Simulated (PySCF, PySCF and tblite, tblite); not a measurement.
# C₈H₁₃F: conformers and averaged spectra, part 4 of 4

PySCF and tblite. Atoms count from 0. The steps go on from the part before.

### Step 13. Shieldings, conformer 3: revPBE/cc-pVDZ

The job: settings as JSON, then the geometry in Å.

```
{"job": {"xc": "revPBE", "basis": "cc-pVDZ", "grid": 3, "kind": "nmr", "pop": false}, "charge": 0, "multiplicity": 1}
F      1.260176     0.376643     1.925163
C      1.655550    -0.375298     0.831752
C      0.620196    -1.457625     0.526650
C     -0.287022    -0.917400    -0.596806
C     -1.716237    -0.634050    -0.132734
C     -1.606974     0.725604     0.548074
C     -0.665928     1.507225    -0.370017
C      0.286763     0.464985    -0.988817
C      1.705942     0.497277    -0.416033
H      2.633607    -0.782911     1.110996
H      1.131350    -2.365542     0.208038
H      0.052926    -1.687625     1.427653
H     -0.280457    -1.610411    -1.440136
H     -2.374930    -0.562703    -1.000586
H     -2.101792    -1.411515     0.525807
H     -1.159665     0.614814     1.534892
H     -2.573027     1.215419     0.663051
H     -1.239350     1.995751    -1.159243
H     -0.122815     2.276270     0.176348
H      0.321479     0.591624    -2.072386
H      2.041407     1.506076    -0.180369
H      2.408390     0.052777    -1.122145
```

Output:

```text
coarse grid: 17840 points
cycle   1  E = -412.2571110522  dE =  9.054e-01  |g| = 7.199e-01  |ddm| = 8.973e+00
cycle   2  E = -412.0408862955  dE =  2.162e-01  |g| = 1.226e+00  |ddm| = 3.473e+00
cycle   3  E = -412.3830652192  dE = -3.422e-01  |g| = 1.160e-01  |ddm| = 2.065e+00
cycle   4  E = -412.3858773238  dE = -2.812e-03  |g| = 4.078e-02  |ddm| = 2.252e-01
cycle   5  E = -412.3862270396  dE = -3.497e-04  |g| = 1.216e-02  |ddm| = 7.388e-02
cycle   6  E = -412.3862555554  dE = -2.852e-05  |g| = 4.354e-03  |ddm| = 2.126e-02
cycle   7  E = -412.3862593201  dE = -3.765e-06  |g| = 1.017e-03  |ddm| = 7.328e-03
final grid: 254712 points
cycle   8  E = -412.4073921720  dE = -7.904e-05  |g| = 1.800e-02  |ddm| = 1.377e-01
cycle   9  E = -412.4072213802  dE =  1.708e-04  |g| = 3.204e-02  |ddm| = 8.315e-02
cycle  10  E = -412.4074748298  dE = -2.534e-04  |g| = 2.644e-03  |ddm| = 5.194e-02
cycle  11  E = -412.4074760998  dE = -1.270e-06  |g| = 7.865e-04  |ddm| = 4.512e-03
cycle  12  E = -412.4074762156  dE = -1.158e-07  |g| = 1.290e-04  |ddm| = 1.167e-03
cycle  13  E = -412.4074762188  dE = -3.202e-09  |g| = 5.096e-05  |ddm| = 2.567e-04
cycle  14  E = -412.4074762194  dE = -5.890e-10  |g| = 1.240e-05  |ddm| = 9.442e-05
converged SCF energy = -412.4074762194

GIAO shielding tensors (ppm)
atom      isotropic    diamagn.    paramagn.     s11        s22        s33       span
  0 F      356.467     475.662    -119.195    299.674    378.544    391.183     91.509
  1 C       97.212     242.223    -145.011     67.412     93.101    131.124     63.712
  2 C      148.528     249.026    -100.498    116.573    157.669    171.343     54.770
  3 C      146.628     245.451     -98.823    119.915    151.874    168.095     48.180
  4 C      154.469     247.048     -92.579    131.929    159.600    171.877     39.948
  5 C      166.709     246.772     -80.063    140.937    177.922    181.267     40.330
  6 C      156.208     246.840     -90.632    124.810    165.869    177.946     53.136
  7 C      147.617     245.556     -97.939    120.221    151.934    170.697     50.476
  8 C      147.515     249.084    -101.569    123.419    155.830    163.295     39.876
  9 H       26.512      28.692      -2.180     22.662     26.244     30.630      7.968
 10 H       29.441      30.375      -0.935     24.741     28.018     35.563     10.823
 11 H       30.193      32.223      -2.031     26.554     29.212     34.812      8.258
 12 H       29.079      32.432      -3.353     25.073     27.075     35.089     10.015
 13 H       30.034      30.605      -0.571     25.630     27.578     36.894     11.265
 14 H       30.033      30.846      -0.813     25.795     27.680     36.624     10.829
 15 H       29.684      33.303      -3.619     26.105     28.673     34.274      8.169
 16 H       30.232      29.116       1.116     25.650     27.375     37.672     12.021
 17 H       29.861      30.452      -0.592     24.700     28.201     36.681     11.981
 18 H       30.159      32.119      -1.960     26.266     28.895     35.316      9.051
 19 H       29.127      32.416      -3.289     25.067     27.148     35.166     10.099
 20 H       29.712      30.847      -1.135     25.907     27.696     35.533      9.626
 21 H       29.780      30.478      -0.699     25.574     27.656     36.109     10.535
```

Wall time 59 s (1 thread of Arm Neoverse V1, shared host); peak memory 0.82 GiB.

This run: HOMO -6.86 eV, LUMO 0.60 eV; dipole 1.48 D.

### Step 14. Single-point energy, conformer 3: OLYP/pcseg-1

The job, as its differences from that of step 13:

```diff
@@ -1,2 +1,2 @@
-{"job": {"xc": "revPBE", "basis": "cc-pVDZ", "grid": 3, "kind": "nmr", "pop": false}, "charge": 0, "multiplicity": 1}
+{"job": {"xc": "OLYP", "basis": "pcseg-1", "kind": "sp"}, "charge": 0, "multiplicity": 1}
 F      1.260176     0.376643     1.925163
```

Output:

```text
coarse grid: 17840 points
cycle   1  E = -412.0935116119  dE =  8.372e-01  |g| = 6.692e-01  |ddm| = 4.617e+00
cycle   2  E = -411.9011195953  dE =  1.924e-01  |g| = 1.146e+00  |ddm| = 2.174e+00
cycle   3  E = -412.2060282558  dE = -3.049e-01  |g| = 1.037e-01  |ddm| = 1.455e+00
cycle   4  E = -412.2082180990  dE = -2.190e-03  |g| = 3.678e-02  |ddm| = 1.606e-01
cycle   5  E = -412.2085082509  dE = -2.902e-04  |g| = 1.004e-02  |ddm| = 4.203e-02
cycle   6  E = -412.2085276553  dE = -1.940e-05  |g| = 3.659e-03  |ddm| = 1.411e-02
cycle   7  E = -412.2085302794  dE = -2.624e-06  |g| = 9.898e-04  |ddm| = 4.579e-03
final grid: 171104 points
cycle   8  E = -412.2621076051  dE = -1.012e-04  |g| = 1.517e-02  |ddm| = 7.226e-02
cycle   9  E = -412.2620206304  dE =  8.697e-05  |g| = 2.496e-02  |ddm| = 4.420e-02
cycle  10  E = -412.2621600040  dE = -1.394e-04  |g| = 1.757e-03  |ddm| = 2.895e-02
cycle  11  E = -412.2621606955  dE = -6.915e-07  |g| = 5.271e-04  |ddm| = 2.691e-03
cycle  12  E = -412.2621607593  dE = -6.376e-08  |g| = 1.077e-04  |ddm| = 5.957e-04
cycle  13  E = -412.2621607614  dE = -2.138e-09  |g| = 4.554e-05  |ddm| = 1.781e-04
cycle  14  E = -412.2621607618  dE = -4.080e-10  |g| = 1.423e-05  |ddm| = 5.587e-05
converged SCF energy = -412.2621607618
```

Run time: 34 s. Hardware: 1 thread of Arm Neoverse V1, shared host; peak memory 0.6 GiB.

This run: HOMO -7.02 eV, LUMO 0.15 eV; dipole 1.64 D.

### Step 15. Shieldings, conformer 4: revPBE/cc-pVDZ

The job: settings as JSON, then the geometry in Å.

```
{"job": {"xc": "revPBE", "basis": "cc-pVDZ", "grid": 3, "kind": "nmr", "pop": false}, "charge": 0, "multiplicity": 1}
F      3.241168     0.211101    -0.830779
C      2.204951    -0.066871     0.035655
C      1.313982     1.152872     0.256928
C     -0.006146     0.560262     0.755827
C     -1.279333     1.222922     0.217696
C     -2.241097     0.056336     0.002114
C     -1.335941    -1.030869    -0.573279
C     -0.043038    -0.906995     0.240917
C      1.257100    -1.116556    -0.539159
H      2.672739    -0.405594     0.967817
H      1.751167     1.866514     0.952959
H      1.177889     1.650712    -0.704619
H     -0.022282     0.569501     1.848041
H     -1.677408     1.973207     0.899026
H     -1.075147     1.705931    -0.739024
H     -3.066069     0.310108    -0.661946
H     -2.654895    -0.268868     0.958071
H     -1.777491    -2.023750    -0.503453
H     -1.138607    -0.819400    -1.625273
H     -0.076950    -1.595436     1.088343
H      1.113947    -0.898576    -1.598837
H      1.651051    -2.127167    -0.447877
```

Output:

```text
coarse grid: 17840 points
cycle   1  E = -412.2606254523  dE =  9.072e-01  |g| = 7.148e-01  |ddm| = 9.002e+00
cycle   2  E = -412.0845400252  dE =  1.761e-01  |g| = 1.149e+00  |ddm| = 3.434e+00
cycle   3  E = -412.3846952251  dE = -3.002e-01  |g| = 1.046e-01  |ddm| = 1.983e+00
cycle   4  E = -412.3870583560  dE = -2.363e-03  |g| = 3.844e-02  |ddm| = 2.186e-01
cycle   5  E = -412.3873908373  dE = -3.325e-04  |g| = 1.008e-02  |ddm| = 7.064e-02
cycle   6  E = -412.3874123330  dE = -2.150e-05  |g| = 3.660e-03  |ddm| = 1.998e-02
cycle   7  E = -412.3874150501  dE = -2.717e-06  |g| = 1.069e-03  |ddm| = 6.780e-03
final grid: 254712 points
cycle   8  E = -412.4067146931  dE = -7.143e-05  |g| = 1.667e-02  |ddm| = 1.304e-01
cycle   9  E = -412.4065813531  dE =  1.333e-04  |g| = 2.852e-02  |ddm| = 7.702e-02
cycle  10  E = -412.4067861525  dE = -2.048e-04  |g| = 3.167e-03  |ddm| = 4.822e-02
cycle  11  E = -412.4067880313  dE = -1.879e-06  |g| = 5.871e-04  |ddm| = 5.383e-03
cycle  12  E = -412.4067880948  dE = -6.353e-08  |g| = 1.227e-04  |ddm| = 9.327e-04
cycle  13  E = -412.4067880979  dE = -3.138e-09  |g| = 4.388e-05  |ddm| = 2.459e-04
cycle  14  E = -412.4067880984  dE = -4.587e-10  |g| = 9.898e-06  |ddm| = 8.254e-05
converged SCF energy = -412.4067880984

GIAO shielding tensors (ppm)
atom      isotropic    diamagn.    paramagn.     s11        s22        s33       span
  0 F      370.696     465.260     -94.564    348.983    374.295    388.810     39.826
  1 C       97.450     247.968    -150.518     50.527     92.268    149.556     99.028
  2 C      149.862     248.212     -98.350    121.337    154.818    173.430     52.093
  3 C      150.170     246.571     -96.400    113.496    165.522    171.492     57.996
  4 C      153.997     246.998     -93.001    130.159    157.003    174.829     44.670
  5 C      159.892     246.887     -86.994    130.764    172.201    176.713     45.949
  6 C      153.998     247.002     -93.004    130.158    156.997    174.840     44.683
  7 C      150.166     246.569     -96.404    113.469    165.536    171.493     58.024
  8 C      149.868     248.212     -98.344    121.337    154.822    173.446     52.108
  9 H       26.517      30.599      -4.082     23.770     26.783     28.999      5.228
 10 H       29.375      29.851      -0.475     26.040     27.843     34.243      8.203
 11 H       30.381      33.148      -2.767     26.976     29.972     34.195      7.219
 12 H       29.495      33.610      -4.116     26.526     27.113     34.844      8.319
 13 H       29.563      29.805      -0.242     25.519     27.810     35.361      9.842
 14 H       30.494      33.073      -2.579     26.283     29.881     35.318      9.035
 15 H       29.762      28.707       1.056     25.243     27.188     36.855     11.612
 16 H       30.216      30.521      -0.305     25.842     28.067     36.738     10.897
 17 H       29.562      29.809      -0.246     25.520     27.808     35.360      9.840
 18 H       30.494      33.075      -2.582     26.285     29.878     35.318      9.033
 19 H       29.495      33.613      -4.119     26.526     27.114     34.844      8.318
 20 H       30.381      33.149      -2.768     26.974     29.972     34.196      7.222
 21 H       29.375      29.854      -0.479     26.040     27.843     34.243      8.204
```

Wall time 57 s (1 thread of Arm Neoverse V1, shared host); peak memory 0.83 GiB.

In short: HOMO -6.79 eV, LUMO 0.63 eV; dipole 1.73 D.

### Step 16. Single-point energy, conformer 4: OLYP/pcseg-1

The job, as its differences from that of step 15:

```diff
@@ -1,2 +1,2 @@
-{"job": {"xc": "revPBE", "basis": "cc-pVDZ", "grid": 3, "kind": "nmr", "pop": false}, "charge": 0, "multiplicity": 1}
+{"job": {"xc": "OLYP", "basis": "pcseg-1", "kind": "sp"}, "charge": 0, "multiplicity": 1}
 F      3.241168     0.211101    -0.830779
```

Output:

```text
coarse grid: 17840 points
cycle   1  E = -412.0982041941  dE =  8.401e-01  |g| = 6.624e-01  |ddm| = 4.646e+00
cycle   2  E = -411.9403167970  dE =  1.579e-01  |g| = 1.074e+00  |ddm| = 2.119e+00
cycle   3  E = -412.2085166888  dE = -2.682e-01  |g| = 9.265e-02  |ddm| = 1.346e+00
cycle   4  E = -412.2103290821  dE = -1.812e-03  |g| = 3.536e-02  |ddm| = 1.510e-01
cycle   5  E = -412.2106139182  dE = -2.848e-04  |g| = 8.548e-03  |ddm| = 4.030e-02
cycle   6  E = -412.2106294161  dE = -1.550e-05  |g| = 2.986e-03  |ddm| = 1.451e-02
cycle   7  E = -412.2106312679  dE = -1.852e-06  |g| = 1.002e-03  |ddm| = 4.861e-03
final grid: 171104 points
cycle   8  E = -412.2627565092  dE = -8.766e-05  |g| = 1.554e-02  |ddm| = 7.267e-02
cycle   9  E = -412.2626858314  dE =  7.068e-05  |g| = 2.423e-02  |ddm| = 4.601e-02
cycle  10  E = -412.2628084921  dE = -1.227e-04  |g| = 1.686e-03  |ddm| = 2.798e-02
cycle  11  E = -412.2628091199  dE = -6.277e-07  |g| = 4.730e-04  |ddm| = 2.059e-03
cycle  12  E = -412.2628091682  dE = -4.834e-08  |g| = 9.932e-05  |ddm| = 5.860e-04
cycle  13  E = -412.2628091699  dE = -1.654e-09  |g| = 4.783e-05  |ddm| = 1.851e-04
cycle  14  E = -412.2628091704  dE = -5.216e-10  |g| = 9.847e-06  |ddm| = 6.476e-05
converged SCF energy = -412.2628091704
```

Run time: 33 s. Hardware: 1 thread of Arm Neoverse V1, shared host; peak memory 0.6 GiB.

This run: HOMO -6.97 eV, LUMO 0.16 eV; dipole 1.93 D.

### Step 17. Boltzmann average: properties at revPBE/cc-pVDZ

The job: settings as JSON, then the geometry in Å.

```
{"job": {"study": "conf", "smiles": "F[C@H]1C[C@H]2CCC[C@H]2C1", "search": {"seed": 1950, "n_embed": 90, "ff_keep": 18, "window": 1.5, "nmax": 6, "temps": [150, 298.15, 320, 500, 600], "t_ref": 298.15, "order": 0.0005, "w0": 100.0}, "level": {"nmr": {"xc": "revPBE", "basis": "cc-pVDZ", "grid": 3}, "sp": {"xc": "OLYP", "basis": "pcseg-1"}, "change": "revPBE/cc-pVDZ; energies OLYP/pcseg-1; grid level 3", "top": 4}, "kind": "conf"}, "charge": 0, "multiplicity": 1}
F     -1.410185     0.430481     1.815151
C     -1.831104    -0.245660     0.682930
C     -1.615349     0.617294    -0.556232
C     -0.152792     0.387969    -0.957604
C      0.816276     1.436756    -0.393943
C      2.060643     0.636090    -0.024628
C      1.462594    -0.622216     0.595778
C      0.269929    -0.958397    -0.310531
C     -0.958627    -1.474793     0.448904
H     -2.883686    -0.487121     0.867910
H     -2.292574     0.274411    -1.338742
H     -1.826463     1.665385    -0.349257
H     -0.058371     0.345468    -2.044451
H      1.020684     2.234415    -1.107089
H      0.395034     1.878858     0.509357
H      2.715989     1.171161     0.660799
H      2.628251     0.382891    -0.922207
H      2.175099    -1.443697     0.660899
H      1.107552    -0.390777     1.600427
H      0.577139    -1.678222    -1.071745
H     -0.690703    -1.953633     1.389566
H     -1.519747    -2.187278    -0.156140
```

Output:

```text
conformer  sym    E(xTB)   E(DFT)   G(298.15 K)  weight  dipole/D
    1     Cs      0.000    0.784    0.715   0.1681    1.897
    2     Cs      0.064    0.000    0.000   0.5618    1.599
    3     C1      0.659    0.852    0.486   0.2472    1.643
    4     Cs      0.838    2.200    1.897   0.0229    1.929

mean shielding (ppm) by class
class atoms           150 K   298.15 K      320 K      500 K      600 K
  0 F  0            364.186    364.555    364.608    365.006    365.184
  1 C  1             96.295     97.098     97.169     97.514      97.61
  2 C  2,8          151.047    150.357    150.296    150.003    149.925
  3 C  3,7          147.344    147.985    148.048    148.392    148.505
  4 C  4,6          154.632    155.126    155.165    155.332    155.366
  5 C  5            162.974    164.277    164.377    164.761    164.821
  6 H  9             26.423     26.483     26.489     26.515     26.522
  7 H  10,21         29.889     29.771     29.759     29.697     29.678
  8 H  11,20         29.854     29.967     29.979      30.04      30.06
  9 H  12,19         29.191     29.206     29.208     29.225     29.232
 10 H  13,17         29.716     29.818     29.826     29.859     29.866
 11 H  14,18         30.171     30.167     30.168     30.178     30.184
 12 H  15            29.929     29.897     29.894     29.877     29.871
 13 H  16            30.364     30.305     30.299     30.272     30.264
```

It took 6.1 min on 1 thread of Arm Neoverse V1, shared host. This counts the runs that the step sums up.

Against the first level, at 298 K (shifts, ppm; largest changes first):

```
   atoms  PBE0/pcSseg-1  revPBE/cc-pVDZ  change
      F0         -201.7          -198.3    +3.4
      C1          100.8            97.9    -2.9
  C3, C7           45.6            47.0    +1.4
      C5           29.9            30.7    +0.8
  C4, C6           39.2            39.9    +0.7
      H9           5.20            5.28   +0.09
H12, H19           2.48            2.56   +0.08
     H15           1.80            1.87   +0.07
H14, H18           1.54            1.60   +0.06
H10, H21           1.94            2.00   +0.06
```

Weights: from PBE0/pcSseg-1 energies 1: 13 %, 2: 58 %, 3: 26 %, 4: 2 %; from OLYP/pcseg-1 energies 1: 17 %, 2: 56 %, 3: 25 %, 4: 2 % (with a dispersion term where the level has one and the same thermal terms, so they don't follow from the SCF energies alone). Times: 2.7 min and 6.1 min.

### Step 18. Results

The summary covers parts 1 to 4.

| quantity | value |
| --- | --- |
| conformers | 4; the first in weight is no. 2 (Cs), 58 % at 298 K |
| root-mean-square dipole | 1.79 D |
| averaged ¹³C shifts (PBE0/pcSseg-1) | 100.8, 45.6, 44.7, 39.2, 29.9 ppm |
| averaged ¹H shifts (PBE0/pcSseg-1) | 5.20, 2.48, 1.94, 1.94, 1.85, 1.80, 1.54, 1.43 ppm |
| averaged ¹⁹F shifts (PBE0/pcSseg-1) | -201.7 ppm |

At 298 K conformer 2 holds 58 % of the ensemble (87 % at 150 K, 37 % at 600 K). xTB puts no. 1 lowest, DFT no. 2. Among conformers over 5 %, H11, H20 differ by 0.70 ppm, while the average moves by 0.21 ppm from 150 to 600 K. Between PBE0/pcSseg-1 and revPBE/cc-pVDZ, F0 changes most, by 3.4 ppm; the energies behind both averages, dispersion terms included where typed, rank the same conformer first.
